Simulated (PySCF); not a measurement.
# BeF4 (-2): NMR shifts and electronic excitations in gas and solvents, part 2 of 2

PySCF 2.14.0. Atoms count from 0. The steps go on from the part before.

### 7 Excited states and response: CAM-B3LYP/def2-SVPD

What the job is given:

```
{"job": {"kind": "uv", "xc": "CAM-B3LYP", "basis": "def2-SVPD", "dynamic": true, "nstates": 6, "ntriplets": 0}, "charge": -2, "multiplicity": 1}
F     -0.978273    -0.238459     1.221797
Be     0.002214     0.000763    -0.003404
F     -0.644204     1.064631    -0.988313
F      0.231130    -1.370196    -0.769371
F      1.398022     0.546283     0.521629
```

Method: TDDFT CAM-B3LYP/def2-SVPD, vertical, gas phase, core orbitals frozen in the response.

The program printed:

```text
coarse grid: 5408 points
cycle   1  E = -413.6757788620  dE = -1.202e-01  |g| = 1.129e+00  |ddm| = 2.004e+00
cycle   2  E = -413.4637616567  dE =  2.120e-01  |g| = 1.707e+00  |ddm| = 2.237e+00
cycle   3  E = -413.9216982134  dE = -4.579e-01  |g| = 2.679e-02  |ddm| = 1.254e+00
cycle   4  E = -413.9219332605  dE = -2.350e-04  |g| = 9.145e-03  |ddm| = 5.100e-02
cycle   5  E = -413.9219505566  dE = -1.730e-05  |g| = 8.554e-04  |ddm| = 1.336e-02
cycle   6  E = -413.9219507029  dE = -1.463e-07  |g| = 6.631e-04  |ddm| = 1.945e-03
final grid: 57448 points
cycle   7  E = -413.9557773940  dE = -1.323e-04  |g| = 5.793e-03  |ddm| = 2.480e-02
cycle   8  E = -413.9557761492  dE =  1.245e-06  |g| = 6.803e-03  |ddm| = 7.826e-03
cycle   9  E = -413.9557831372  dE = -6.988e-06  |g| = 5.005e-04  |ddm| = 4.249e-03
cycle  10  E = -413.9557831873  dE = -5.008e-08  |g| = 1.168e-04  |ddm| = 4.480e-04
cycle  11  E = -413.9557831908  dE = -3.520e-09  |g| = 4.385e-05  |ddm| = 1.598e-04
cycle  12  E = -413.9557831911  dE = -3.399e-10  |g| = 1.914e-05  |ddm| = 4.605e-05
converged SCF energy = -413.9557831911

Static polarisability (au): isotropic 32.312, principal 32.294 32.315 32.327

Singlet excitations
state   eV       nm        f      main configurations
  1   5.8173    213.1   0.00000   H->L+2 0.60, H-1->L+1 0.22
  2   5.8199    213.0   0.00000   H-2->L 0.52, H-1->L+1 0.34
  3   5.8291    212.7   0.00008   H->L 0.34, H-1->L+2 0.15, H->L+1 0.14
  4   5.8299    212.7   0.00011   H->L+1 0.31, H-2->L+2 0.26, H->L 0.16
  5   5.8303    212.7   0.00002   H-1->L 0.37, H-2->L+1 0.30, H-1->L+2 0.12
  6   5.8779    210.9   0.01814   H-1->L+2 0.45, H->L+1 0.32
```

It took 17 s on 1 thread, shared host.

The orbitals next to the gap, with their largest atomic shares:

| orbital | eV | atoms |
| --- | --- | --- |
| HOMO−3 | -0.50 | F0 25 %, F2 24 %, F3 24 % |
| HOMO−2 | 0.02 | F4 32 %, F0 29 %, F2 22 % |
| HOMO−1 | 0.02 | F3 34 %, F4 27 %, F2 25 % |
| HOMO | 0.02 | F0 33 %, F2 28 %, F3 24 % |
| LUMO | 8.14 | Be1 95 % |
| LUMO+1 | 8.14 | Be1 95 % |
| LUMO+2 | 8.14 | Be1 95 % |

With each of the 6 states as a Gaussian band of 0.4 eV half-width at 1/e, the curve within the window shown has maxima at 211 nm (ε 740) L/(mol cm). Beyond the last state computed it falls off for lack of states. The curve at chosen wavelengths:

(nm, ε (L/mol/cm)): (201, 422), (202, 471), (204, 565), (205, 607), (207, 678), (208, 704), (210, 737), (211, 743), (213, 732), (214, 717), (215, 696), (217, 639), (218, 604), (220, 528), (221, 488), (223, 408), (224, 369), (225, 332), (227, 263), (228, 231), (230, 177), (231, 153), (233, 113), (234, 96), (236, 69), (237, 58)

Ground-state properties from the same run:

| property | computed |
| --- | --- |
| polarisability (Å³) | 4.79 |
| HOMO–LUMO gap (eV) | 8.12 |
| −ε(HOMO) (eV) | -0.02 |
| C6 with itself (au) | 479 |

### 8 Ultraviolet spectrum: CAM-B3LYP/def2-SVPD in chloroform

What the job is given:

```
{"job": {"kind": "uv", "xc": "CAM-B3LYP", "basis": "def2-SVPD", "solvent": "chloroform", "nstates": 6, "ntriplets": 0}, "charge": -2, "multiplicity": 1}
F     -0.978273    -0.238459     1.221797
Be     0.002214     0.000763    -0.003404
F     -0.644204     1.064631    -0.988313
F      0.231130    -1.370196    -0.769371
F      1.398022     0.546283     0.521629
```

With the program's defaults for keys left out, this is: TDDFT CAM-B3LYP/def2-SVPD, vertical, IEF-PCM chloroform (non-equilibrium linear response), core orbitals frozen in the response.

The program printed:

```text
coarse grid: 5408 points
cycle   1  E = -413.9799132496  dE = -4.239e-01  |g| = 1.128e+00  |ddm| = 2.004e+00
cycle   2  E = -413.8165156444  dE =  1.634e-01  |g| = 1.610e+00  |ddm| = 1.776e+00
cycle   3  E = -414.2149017323  dE = -3.984e-01  |g| = 2.725e-02  |ddm| = 8.953e-01
cycle   4  E = -414.2151064567  dE = -2.047e-04  |g| = 6.722e-03  |ddm| = 4.182e-02
cycle   5  E = -414.2151165765  dE = -1.012e-05  |g| = 6.705e-04  |ddm| = 8.285e-03
cycle   6  E = -414.2151166510  dE = -7.450e-08  |g| = 5.961e-04  |ddm| = 1.140e-03
final grid: 57448 points
cycle   7  E = -414.2489010616  dE = -1.326e-04  |g| = 5.771e-03  |ddm| = 2.446e-02
cycle   8  E = -414.2489000852  dE =  9.764e-07  |g| = 6.637e-03  |ddm| = 7.700e-03
cycle   9  E = -414.2489067048  dE = -6.620e-06  |g| = 4.627e-04  |ddm| = 3.864e-03
cycle  10  E = -414.2489067467  dE = -4.192e-08  |g| = 9.620e-05  |ddm| = 3.533e-04
cycle  11  E = -414.2489067490  dE = -2.358e-09  |g| = 3.457e-05  |ddm| = 1.152e-04
cycle  12  E = -414.2489067492  dE = -2.020e-10  |g| = 1.740e-05  |ddm| = 3.181e-05
converged SCF energy = -414.2489067492

Static polarisability (au): isotropic 33.956, principal 33.940 33.955 33.972

Singlet excitations
state   eV       nm        f      main configurations
  1   7.7612    159.7   0.00001   H->L+3 0.77
  2   7.7653    159.7   0.00004   H-1->L+3 0.76
  3   7.7673    159.6   0.00002   H-2->L+3 0.76
  4   8.1304    152.5   0.00053   H->L 0.31, H-7->L+3 0.24, H->L+1 0.10
  5   8.1327    152.5   0.00044   H-6->L+3 0.25, H-2->L+2 0.21, H-1->L+1 0.17
  6   8.1473    152.2   0.15416   H-3->L+3 0.38, H-1->L 0.13, H-2->L+1 0.11
```

Wall time 13 s (1 thread, shared host).

In short: HOMO -7.97 eV, LUMO 2.88 eV; lowest singlet 7.76 eV.

### 9 Excited states and response: CAM-B3LYP/def2-SVPD in cyclohexane

What the job is given:

```
{"job": {"kind": "uv", "xc": "CAM-B3LYP", "basis": "def2-SVPD", "solvent": "cyclohexane", "nstates": 6, "ntriplets": 0}, "charge": -2, "multiplicity": 1}
F     -0.978273    -0.238459     1.221797
Be     0.002214     0.000763    -0.003404
F     -0.644204     1.064631    -0.988313
F      0.231130    -1.370196    -0.769371
F      1.398022     0.546283     0.521629
```

With the program's defaults for keys left out, this is: TDDFT CAM-B3LYP/def2-SVPD, vertical, IEF-PCM cyclohexane (non-equilibrium linear response), core orbitals frozen in the response.

The program printed:

```text
coarse grid: 5408 points
cycle   1  E = -413.8703586061  dE = -3.145e-01  |g| = 1.128e+00  |ddm| = 2.004e+00
cycle   2  E = -413.6948612289  dE =  1.755e-01  |g| = 1.636e+00  |ddm| = 1.858e+00
cycle   3  E = -414.1089595550  dE = -4.141e-01  |g| = 2.748e-02  |ddm| = 9.488e-01
cycle   4  E = -414.1091732738  dE = -2.137e-04  |g| = 7.484e-03  |ddm| = 4.362e-02
cycle   5  E = -414.1091853093  dE = -1.204e-05  |g| = 7.411e-04  |ddm| = 9.572e-03
cycle   6  E = -414.1091854049  dE = -9.553e-08  |g| = 6.283e-04  |ddm| = 1.285e-03
final grid: 57448 points
cycle   7  E = -414.1429881055  dE = -1.326e-04  |g| = 5.782e-03  |ddm| = 2.453e-02
cycle   8  E = -414.1429870690  dE =  1.036e-06  |g| = 6.682e-03  |ddm| = 7.691e-03
cycle   9  E = -414.1429937855  dE = -6.716e-06  |g| = 4.811e-04  |ddm| = 3.956e-03
cycle  10  E = -414.1429938306  dE = -4.515e-08  |g| = 1.027e-04  |ddm| = 3.813e-04
cycle  11  E = -414.1429938334  dE = -2.752e-09  |g| = 3.333e-05  |ddm| = 1.233e-04
cycle  12  E = -414.1429938336  dE = -1.901e-10  |g| = 1.870e-05  |ddm| = 3.477e-05
converged SCF energy = -414.1429938336

Static polarisability (au): isotropic 32.780, principal 32.764 32.781 32.796

Singlet excitations
state   eV       nm        f      main configurations
  1   7.2252    171.6   0.00001   H->L+3 0.59
  2   7.2290    171.5   0.00005   H-1->L+3 0.58
  3   7.2312    171.5   0.00004   H-2->L+3 0.58, H->L+2 0.08
  4   7.3767    168.1   0.00004   H->L 0.31, H->L+1 0.19, H-7->L+3 0.13
  5   7.3806    168.0   0.00003   H-2->L+2 0.20, H-1->L+2 0.18, H-2->L+1 0.14
  6   7.4332    166.8   0.07860   H-1->L 0.36, H->L+1 0.21, H->L+2 0.14
```

Wall time 12 s (1 thread, shared host).

In short: HOMO -5.07 eV, LUMO 4.82 eV; lowest singlet 7.23 eV.

### 10 Side by side: NMR shifts

Isotropic shieldings (ppm), means over like atoms, with basis size and wall time:

| run | F0 | Be1 | functions | time |
| --- | --- | --- | --- | --- |
| PBE0/pcSseg-1 in chloroform | 390.4 | 112 | 80 | 8.2 s |
| PBE0/pcSseg-1 in cyclohexane | 389.6 | 112 | 80 | 6.7 s |
| WP04/pcSseg-1 in chloroform | 403.7 | 111 | 80 | 6.7 s |
| wB97X-D/pcSseg-1 in chloroform | 395.6 | 113 | 80 | 8 s |

### 11 Run by run: electronic excitations

Excitations and ground-state properties, with basis size and wall time:

| run | lowest singlet (eV) | brightest (eV) | f | gap (eV) | α (Å³) | functions | time |
| --- | --- | --- | --- | --- | --- | --- | --- |
| CAM-B3LYP/def2-SVPD | 5.82 | 5.88 | 0.018 | 8.12 | 4.79 | 104 | 17 s |
| CAM-B3LYP/def2-SVPD in chloroform | 7.76 | 8.15 | 0.154 | 10.85 | 5.03 | 104 | 13 s |
| CAM-B3LYP/def2-SVPD in cyclohexane | 7.23 | 7.43 | 0.079 | 9.89 | 4.86 | 104 | 12 s |

The continuum's effect on the ground state:

| solvent | ε | polarisation energy (Eh) |
| --- | --- | --- |
| cyclohexane | 2.02 | -0.1879 |
| chloroform | 4.71 | -0.2947 |

### 12 Outcome

What follows sums up all 2 parts.

```
                                                                             quantity                        value
                                                 rotational constants (main isotopes)         3.97, 3.96, 3.94 GHz
¹⁹F shifts against CFCl3 (PBE0/pcSseg-1, chloroform, means over atoms taken as alike)                   -210.8 ppm
                                         shieldings of Be (PBE0/pcSseg-1, chloroform)                Be1 111.7 ppm
                                             measured, and computed on the same scale      F0 δ -163.0, -210.8 ppm
                                                 lowest singlet (CAM-B3LYP/def2-SVPD)  5.82 eV (213 nm), f = 0.000
                                             brightest single state of those computed  state 6, 5.88 eV, f = 0.018
                                    range of the shielding of F0 (PBE0/pcSseg-1 runs)           389.6 to 390.4 ppm
                                                          range of the lowest singlet              5.82 to 7.76 eV
```

Relaxing lowered the energy by 0.016 eV in 3 steps; the close pair that moved most is Be1–F3, from 1.610 to 1.587 Å. No frequency check was run at this level, so the end point may be a saddle. At PBE0/pcSseg-1: Shielding is most anisotropic at F0, F2, F3, F4 (span 88 ppm, paramagnetic term -90 ppm). The one measured ¹⁹F shift is missed by -47.8 ppm (computed less measured, unscaled). Vibration and temperature are missing from the calculation, so part of the miss against the measured shifts is not the functional's. The first singlet state (HOMO→LUMO+2 0.60, HOMO−1→LUMO+1 0.22) lies at 5.82 eV and is dark; of the 6 states computed, the strongest absorption comes from state 6 at 5.88 eV (the last computed, so partners may be missing). The lowest singlet lies above −ε(HOMO); no detachment energy was computed, so the anion's states may not be bound. At one level, PBE0/pcSseg-1: In ppm, F0 (with its like atoms) moves most: its shielding spreads over 0.8 ppm, from 389.6 (PBE0/pcSseg-1 in cyclohexane) to 390.4 (PBE0/pcSseg-1 in chloroform). The lowest singlet runs from 5.82 eV (CAM-B3LYP/def2-SVPD) to 7.76 eV (CAM-B3LYP/def2-SVPD in chloroform), while the orbital gap spans 8.12 to 10.85 eV. The lowest state need not be the same one in every run. The runs solved for a few states only, so the brightest column depends on that window. The continuum holds electrostatics alone: no hydrogen bonds to the solvent, and the gas-phase geometry is kept. At CAM-B3LYP/def2-SVPD the HOMO lies above zero (+0.02 eV), as often for anions in the gas phase: self-interaction error lifts it, or the electron is held by the finite basis alone; counter-ions and solvent are missing.
